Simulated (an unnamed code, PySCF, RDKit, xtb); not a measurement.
# Isomers of C2H9AlOS, a sample narrowed down, part 3 of 4

Which of a sample of isomers of C2H9AlOS is the most stable in the gas at 298.15 K, and what are its properties? The sample is small against all isomers, and the most stable one of this formula need not be in it. One structure proposed beforehand is put among the starts (marked given), to see whether the search confirms or beats it.

xtb, the unnamed code and PySCF; isolated molecules. Earlier steps stand in the parts before.

### 7 The relaxed candidates

```
label     spin  r2SCAN-D4/def2-SVP (kcal/mol)  PBE0-D4/def2-SVP, relaxed (kcal/mol)
c909a  singlet                            0.0                                   0.0
c959a  singlet                           11.2                                   8.9
c959b  singlet                           11.0                                   9.9
c669b  singlet                           13.0                                  12.3
```

c909a: Bond lengths: C1–Al3 1.964 Å, C2–Al3 1.960 Å, Al3–O4 1.745 Å, Al3–S5 2.657 Å, C1–H6 1.104 Å, C1–H7 1.103 Å, C1–H8 1.103 Å, C2–H9 1.103 Å, C2–H10 1.104 Å, C2–H11 1.103 Å, O4–H12 0.959 Å, S5–H13 1.356 Å, S5–H14 1.351 Å. Some angles: C1–Al3–C2 122.6°, C1–Al3–O4 118.8°, C1–Al3–S5 102.2°, C2–Al3–O4 114.8°, C2–Al3–S5 97.8°, O4–Al3–S5 88.8°, Al3–C1–H6 111.2°, Al3–C1–H7 111.4°, Al3–C1–H8 113.2°, Al3–C2–H9 112.2°.

c959a: Bond lengths: C2–Al3 1.962 Å, Al3–O4 1.742 Å, C1–S5 1.814 Å, Al3–S5 2.558 Å, C1–H6 1.099 Å, C1–H7 1.097 Å, C1–H8 1.097 Å, S5–H9 1.352 Å, Al3–H10 1.600 Å, C2–H11 1.104 Å, C2–H12 1.103 Å, C2–H13 1.104 Å, O4–H14 0.959 Å. Some angles: C2–Al3–O4 115.5°, C2–Al3–S5 100.1°, O4–Al3–S5 92.0°, C1–S5–Al3 96.3°, C2–Al3–H10 121.8°, O4–Al3–H10 117.3°, S5–Al3–H10 100.6°, Al3–C2–H11 110.2°, Al3–C2–H12 112.7°, Al3–C2–H13 112.7°.

c959b: Bond lengths: C2–Al3 1.963 Å, Al3–O4 1.726 Å, C1–S5 1.812 Å, Al3–S5 2.568 Å, C1–H6 1.097 Å, C1–H7 1.098 Å, C1–H8 1.097 Å, S5–H9 1.352 Å, Al3–H10 1.607 Å, C2–H11 1.104 Å, C2–H12 1.103 Å, C2–H13 1.104 Å, O4–H14 0.958 Å. Some angles: C2–Al3–O4 114.5°, C2–Al3–S5 98.2°, O4–Al3–S5 102.1°, C1–S5–Al3 98.2°, C2–Al3–H10 121.8°, O4–Al3–H10 118.7°, S5–Al3–H10 92.5°, Al3–C2–H11 110.5°, Al3–C2–H12 114.4°, Al3–C2–H13 110.9°.

c669b: Bond lengths: C1–C2 1.529 Å, C2–Al3 1.964 Å, Al3–O4 1.735 Å, Al3–S5 2.635 Å, C1–H6 1.102 Å, C1–H7 1.104 Å, C1–H8 1.105 Å, C2–H9 1.106 Å, C2–H10 1.107 Å, Al3–H11 1.602 Å, O4–H12 0.958 Å, S5–H13 1.353 Å, S5–H14 1.351 Å. Some angles: C1–C2–Al3 115.4°, C2–Al3–O4 115.8°, C2–Al3–S5 96.0°, O4–Al3–S5 93.2°, C1–C2–H9 110.4°, C1–C2–H10 109.6°, Al3–C2–H9 109.0°, Al3–C2–H10 107.0°, C2–C1–H6 111.7°, C2–C1–H7 112.9°.

### 8 Vibrations and thermal terms

The lowest few in one piece go on as finalists. In this search the thermal terms come from GFN2-xTB at its own nearest minimum. The first, c909a:

The input, start.xyz:

```xyz
14
c909a
C     -1.964396     0.466464     0.219694
C      1.376545     0.876898     0.937085
Al    -0.121549    -0.208889     0.290563
O      0.138591    -1.932875     0.361236
S      0.556912    -0.266579    -2.277857
H     -2.412236     0.513191     1.228127
H     -2.001853     1.490822    -0.188359
H     -2.631801    -0.158036    -0.397789
H      2.349621     0.384016     0.772808
H      1.288721     1.042754     2.025265
H      1.416673     1.875705     0.470198
H     -0.566854    -2.550617     0.560879
H      0.701044    -1.570654    -1.936393
H      1.857680     0.008598    -2.036656
```

Run with:

```sh
$ xtb start.xyz --gfn 2 --ohess tight
```

What it wrote (excerpt; [...] marks lines left out):

```text
[...]
         ::                     SUMMARY                     ::
         :::::::::::::::::::::::::::::::::::::::::::::::::::::
         :: total energy             -17.295536903260 Eh    ::
         :: gradient norm              0.000248160205 Eh/a0 ::
         :: HOMO-LUMO gap              3.587507038010 eV    ::
         ::.................................................::
         :: SCC energy               -17.467581857431 Eh    ::
         :: -> isotropic ES            0.067412673368 Eh    ::
         :: -> anisotropic ES          0.007548104913 Eh    ::
         :: -> anisotropic XC         -0.000625151936 Eh    ::
         :: -> dispersion             -0.007752561811 Eh    ::
         :: repulsion energy           0.172044954171 Eh    ::
         :: add. restraining           0.000000000000 Eh    ::
         :: total charge               0.000000000000 e     ::
         :::::::::::::::::::::::::::::::::::::::::::::::::::::
[...]
          | TOTAL ENERGY              -17.295536903260 Eh   |
          | TOTAL ENTHALPY            -17.185969206873 Eh   |
          | TOTAL FREE ENERGY         -17.233012846918 Eh   |
          | GRADIENT NORM               0.000248139159 Eh/α |
[...]
```

### 9 Thermal terms of the finalists

As xtb prints them, at 298.15 K, with its own treatment of low modes:

```
label                         SMILES     spin  lowest mode (cm⁻¹)  zero-point (kcal/mol)  G − E (kcal/mol)
c909a  [CH3][Al-]([CH3])([OH])[SH2+]  singlet                 86i                   61.4              39.2
c959a       C[SH+][Al@H-]([CH3])[OH]  singlet                  69                   62.9              41.0
c959b       C[SH+][Al@H-]([CH3])[OH]  singlet                  41                   62.9              40.9
c669b      C[CH2][Al@H-]([OH])[SH2+]  singlet                  39                   62.2              40.3
```

c909a keeps an imaginary mode, so the thermal terms were not taken at a true minimum.

### 10 Energies at the top level

Single points at CCSD(T)/def2-SVP + MP2/def2-TZVPP - MP2/def2-SVP on the refined geometries decide the order.

c909a, CCSD(T)/def2-SVP:

The input, input.yaml:

```yaml
crystal:
  periodic: [false, false, false]
  atoms:
    - {symbol: C, position_ang: [-1.964396, 0.466464, 0.219694]}
    - {symbol: C, position_ang: [1.376545, 0.876898, 0.937085]}
    - {symbol: Al, position_ang: [-0.121549, -0.208889, 0.290563]}
    - {symbol: O, position_ang: [0.138591, -1.932875, 0.361236]}
    - {symbol: S, position_ang: [0.556912, -0.266579, -2.277857]}
    - {symbol: H, position_ang: [-2.412236, 0.513191, 1.228127]}
    - {symbol: H, position_ang: [-2.001853, 1.490822, -0.188359]}
    - {symbol: H, position_ang: [-2.631801, -0.158036, -0.397789]}
    - {symbol: H, position_ang: [2.349621, 0.384016, 0.772808]}
    - {symbol: H, position_ang: [1.288721, 1.042754, 2.025265]}
    - {symbol: H, position_ang: [1.416673, 1.875705, 0.470198]}
    - {symbol: H, position_ang: [-0.566854, -2.550617, 0.560879]}
    - {symbol: H, position_ang: [0.701044, -1.570654, -1.936393]}
    - {symbol: H, position_ang: [1.857680, 0.008598, -2.036656]}
basis:
  gaussian:
    orbitals: def2-SVP
total_charge: 0
correlation:
  method: ccsd_t
  frozen_orbitals: {Al: 5, O: 1, C: 1, H: 0, S: 5}
```

Run with:

```sh
$ dft run input.yaml --threads 2 --pin off --max-ram 5220MiB --events-out events.jsonl --progress --plain --runs-dir runs
```

What it wrote (excerpt; [...] marks lines left out):

```text
Warning: RAYON_NUM_THREADS=2 ignored (pool sized by the plan → 2); use --threads N
Functional definition: HF
  name "HF"
[...]
1212 factors; integrals over basis functions are off by at most 1.3e-3 eV
[...]
mean field -21634.21910508 eV, -795.0428879113 hartree, gradient 3.0e-6 eV, S^2 0.000000; 0 other end points of the search recorded, 0 dependent functions left out
13 core orbitals not correlated: weight in the atoms' cores, before any rotation towards them, 1.000 or more for the frozen orbitals, at most 0.000 for the correlated occupied ones
reference -21634.21910508 eV, -795.0428879113 hartree; 16, 16 occupied and 94, 94 virtual orbitals, 1212 factors
second order -18.98488232 eV of doubles, -0.00000000 eV of singles
cycle   1  -20.15692470 eV  change    -1.2e0 eV  update   9.4e-2
[...]
cycle   8  -20.75807470 eV  change    5.2e-6 eV  update   4.0e-5
perturbative correction -0.51177583 eV, -0.0188074149 hartree
Total energy: -21655.48895561 eV, -795.8245405010 hartree
```

Run time: 17 s. Hardware: 2 threads of Arm Neoverse V1, shared host; peak memory 0.67 GiB.

### 11 c909a at MP2/def2-TZVPP

input.yaml: that of step 10 with these lines changed.

```diff
@@ -19,6 +19,5 @@
   gaussian:
-    orbitals: def2-SVP
-total_charge: 0
+    orbitals: def2-TZVPP
 correlation:
-  method: ccsd_t
+  method: mp2
   frozen_orbitals: {Al: 5, O: 1, C: 1, H: 0, S: 5}
```

Run with:

```sh
$ dft run input.yaml --threads 2 --pin off --max-ram 5220MiB --events-out events.jsonl --progress --plain --runs-dir runs
```

What it wrote (excerpt; [...] marks lines left out):

```text
Warning: RAYON_NUM_THREADS=2 ignored (pool sized by the plan → 2); use --threads N
Functional definition: HF
  name "HF"
[...]
1738 factors; integrals over basis functions are off by at most 1.3e-3 eV
[...]
mean field -21645.31218058 eV, -795.4505509169 hartree, gradient 2.3e-6 eV, S^2 0.000000; 0 other end points of the search recorded, 0 dependent functions left out
13 core orbitals not correlated: weight in the atoms' cores, before any rotation towards them, 1.000 or more for the frozen orbitals, at most 0.000 for the correlated occupied ones
reference -21645.31218058 eV, -795.4505509169 hartree; 16, 16 occupied and 274, 274 virtual orbitals, 1738 factors
second order -24.12460926 eV of doubles, -0.00000000 eV of singles
Total energy: -21669.43678985 eV, -796.3371139550 hartree
```

Wall time 9.9 s (2 threads of Arm Neoverse V1, shared host); peak memory 0.82 GiB.

### 12 c959a at CCSD(T)/def2-SVP

The input, input.yaml:

```yaml
crystal:
  periodic: [false, false, false]
  atoms:
    - {symbol: C, position_ang: [0.211569, 1.468309, -2.299222]}
    - {symbol: C, position_ang: [-2.429890, 0.491704, 0.219819]}
    - {symbol: Al, position_ang: [-0.881259, 1.543264, 0.807219]}
    - {symbol: O, position_ang: [-0.776607, 3.155207, 0.154907]}
    - {symbol: S, position_ang: [0.892144, 0.672318, -0.817486]}
    - {symbol: H, position_ang: [0.097973, 2.524328, -2.016859]}
    - {symbol: H, position_ang: [0.898479, 1.348445, -3.145992]}
    - {symbol: H, position_ang: [-0.780596, 1.063612, -2.533930]}
    - {symbol: H, position_ang: [0.493121, -0.597263, -1.055418]}
    - {symbol: H, position_ang: [-0.158334, 1.269317, 2.208125]}
    - {symbol: H, position_ang: [-3.309600, 0.728290, 0.843549]}
    - {symbol: H, position_ang: [-2.719766, 0.705752, -0.822859]}
    - {symbol: H, position_ang: [-2.266032, -0.595792, 0.310519]}
    - {symbol: H, position_ang: [-0.342454, 3.857635, 0.642440]}
basis:
  gaussian: {orbitals: def2-SVP}
correlation: {method: ccsd_t, frozen_orbitals: {Al: 5, O: 1, C: 1, H: 0, S: 5}}
```

Run with:

```sh
$ dft run input.yaml --threads 2 --pin off --max-ram 5220MiB --events-out events.jsonl --progress --plain --runs-dir runs
```

What it wrote (excerpt; [...] marks lines left out):

```text
Warning: RAYON_NUM_THREADS=2 ignored (pool sized by the plan → 2); use --threads N
Functional definition: HF
  name "HF"
[...]
1208 factors; integrals over basis functions are off by at most 1.2e-3 eV
[...]
mean field -21633.87343060 eV, -795.0301846083 hartree, gradient 2.3e-6 eV, S^2 0.000000; 0 other end points of the search recorded, 0 dependent functions left out
13 core orbitals not correlated: weight in the atoms' cores, before any rotation towards them, 1.000 or more for the frozen orbitals, at most 0.000 for the correlated occupied ones
reference -21633.87343060 eV, -795.0301846083 hartree; 16, 16 occupied and 94, 94 virtual orbitals, 1208 factors
second order -18.92306153 eV of doubles, -0.00000000 eV of singles
cycle   1  -20.08323935 eV  change    -1.2e0 eV  update   9.6e-2
[...]
cycle   9  -20.71057196 eV  change   -1.1e-6 eV  update   1.8e-5
perturbative correction -0.51875878 eV, -0.0190640337 hartree
Total energy: -21655.10276134 eV, -795.8103481234 hartree
```

Run time: 17 s. Hardware: 2 threads of Arm Neoverse V1, shared host; peak memory 0.67 GiB.

### 13 Free energies and the winner

Energies in kcal/mol from c909a; G adds the thermal terms to the CCSD(T)/def2-SVP + MP2/def2-TZVPP - MP2/def2-SVP energy. The columns left of the relaxed level are at the tight-binding geometries.

```
label                         SMILES     spin  GFN2-xTB  HF/STO-3G  r2SCAN-D4/def2-SVP  PBE0-D4/def2-SVP  HF/def2-SVP  MP2/def2-SVP  CCSD(T)/def2-SVP + MP2/def2-TZVPP - MP2/def2-SVP     G  share at equilibrium     T1
c909a  [CH3][Al-]([CH3])([OH])[SH2+]  singlet       0.0        0.0                 0.0               0.0          0.0           0.0                                               0.0   0.0               100.0 %  0.010
c959a       C[SH+][Al@H-]([CH3])[OH]  singlet     -12.3        9.6                11.2               8.9          8.0           9.4                                               8.5  10.3               < 0.1 %  0.010
c959b       C[SH+][Al@H-]([CH3])[OH]  singlet     -12.8       10.0                11.0               9.9          8.6          10.1                                               9.1  10.7               < 0.1 %  0.010
c669b      C[CH2][Al@H-]([OH])[SH2+]  singlet     -11.0       14.3                13.0              12.3         10.8          11.3                                              13.2  14.2               < 0.1 %  0.010
```

Lowest found: c909a, `[CH3][Al-]([CH3])([OH])[SH2+]`, a singlet. Bond lengths: C1–Al3 1.964 Å, C2–Al3 1.960 Å, Al3–O4 1.745 Å, Al3–S5 2.657 Å, C1–H6 1.104 Å, C1–H7 1.103 Å, C1–H8 1.103 Å, C2–H9 1.103 Å, C2–H10 1.104 Å, C2–H11 1.103 Å, O4–H12 0.959 Å, S5–H13 1.356 Å, S5–H14 1.351 Å. Some angles: C1–Al3–C2 122.6°, C1–Al3–O4 118.8°, C1–Al3–S5 102.2°, C2–Al3–O4 114.8°, C2–Al3–S5 97.8°, O4–Al3–S5 88.8°, Al3–C1–H6 111.2°, Al3–C1–H7 111.4°, Al3–C1–H8 113.2°, Al3–C2–H9 112.2°.

```xyz
14

C    -1.9644    0.4665    0.2197
C     1.3765    0.8769    0.9371
Al   -0.1215   -0.2089    0.2906
O     0.1386   -1.9329    0.3612
S     0.5569   -0.2666   -2.2779
H    -2.4122    0.5132    1.2281
H    -2.0019    1.4908   -0.1884
H    -2.6318   -0.1580   -0.3978
H     2.3496    0.3840    0.7728
H     1.2887    1.0428    2.0253
H     1.4167    1.8757    0.4702
H    -0.5669   -2.5506    0.5609
H     0.7010   -1.5707   -1.9364
H     1.8577    0.0086   -2.0367
```

### 14 Density, orbitals and dipole (PBE0/def2-SVPD)

The input, input.yaml:

```yaml
basis:
  gaussian:
    orbitals: def2-SVPD
crystal:
  periodic: [false, false, false]
  atoms:
    - symbol: C
      position_ang: [-1.964396, 0.466464, 0.219694]
    - symbol: C
      position_ang: [1.376545, 0.876898, 0.937085]
    - symbol: Al
      position_ang: [-0.121549, -0.208889, 0.290563]
    - symbol: O
      position_ang: [0.138591, -1.932875, 0.361236]
    - symbol: S
      position_ang: [0.556912, -0.266579, -2.277857]
    - symbol: H
      position_ang: [-2.412236, 0.513191, 1.228127]
    - symbol: H
      position_ang: [-2.001853, 1.490822, -0.188359]
    - symbol: H
      position_ang: [-2.631801, -0.158036, -0.397789]
    - symbol: H
      position_ang: [2.349621, 0.384016, 0.772808]
    - symbol: H
      position_ang: [1.288721, 1.042754, 2.025265]
    - symbol: H
      position_ang: [1.416673, 1.875705, 0.470198]
    - symbol: H
      position_ang: [-0.566854, -2.550617, 0.560879]
    - symbol: H
      position_ang: [0.701044, -1.570654, -1.936393]
    - symbol: H
      position_ang: [1.857680, 0.008598, -2.036656]
hamiltonian:
  xc: {name: PBE0}
output: {forces: true, orbitals: {seedname: orbitals}}
```

Run with:

```sh
$ dft run input.yaml --threads 2 --pin off --max-ram 5220MiB --events-out events.jsonl --progress --plain --runs-dir runs
```

What it wrote (excerpt; [...] marks lines left out):

```text
Warning: RAYON_NUM_THREADS=2 ignored (pool sized by the plan → 2); use --threads N
Functional definition: PBE0
  name "PBE0"
[...]
1619 factors; their error is unknown
[...]
mean field -21682.47936446 eV, -796.8164197316 hartree, gradient 1.2e-5 eV, S^2 0.000000; 0 other end points of the search recorded, 0 dependent functions left out
[...]
reference -21682.47941655 eV, -796.8164216458 hartree; 29, 29 occupied and 157, 157 virtual orbitals, 1619 factors
[...]
Atom 9 at     1.288721     1.042754     2.025265 Å, force     0.028708     0.006349    -0.036176 eV/Å
Atom 10 at     1.416673     1.875705     0.470198 Å, force     0.005179    -0.029336     0.011447 eV/Å
Atom 11 at    -0.566854    -2.550617     0.560879 Å, force     0.078059     0.039388    -0.040990 eV/Å
Atom 12 at     0.701044    -1.570654    -1.936393 Å, force     0.026346    -0.013817    -0.055734 eV/Å
Atom 13 at     1.857680     0.008598    -2.036656 Å, force     0.012663     0.002809    -0.011393 eV/Å
Dipole moment:     0.048452    -0.058170    -0.351227 e Å
```

Run time: 8.1 s. Hardware: 2 threads of Arm Neoverse V1, shared host; peak memory 0.54 GiB.

[end of part 3 of 4]
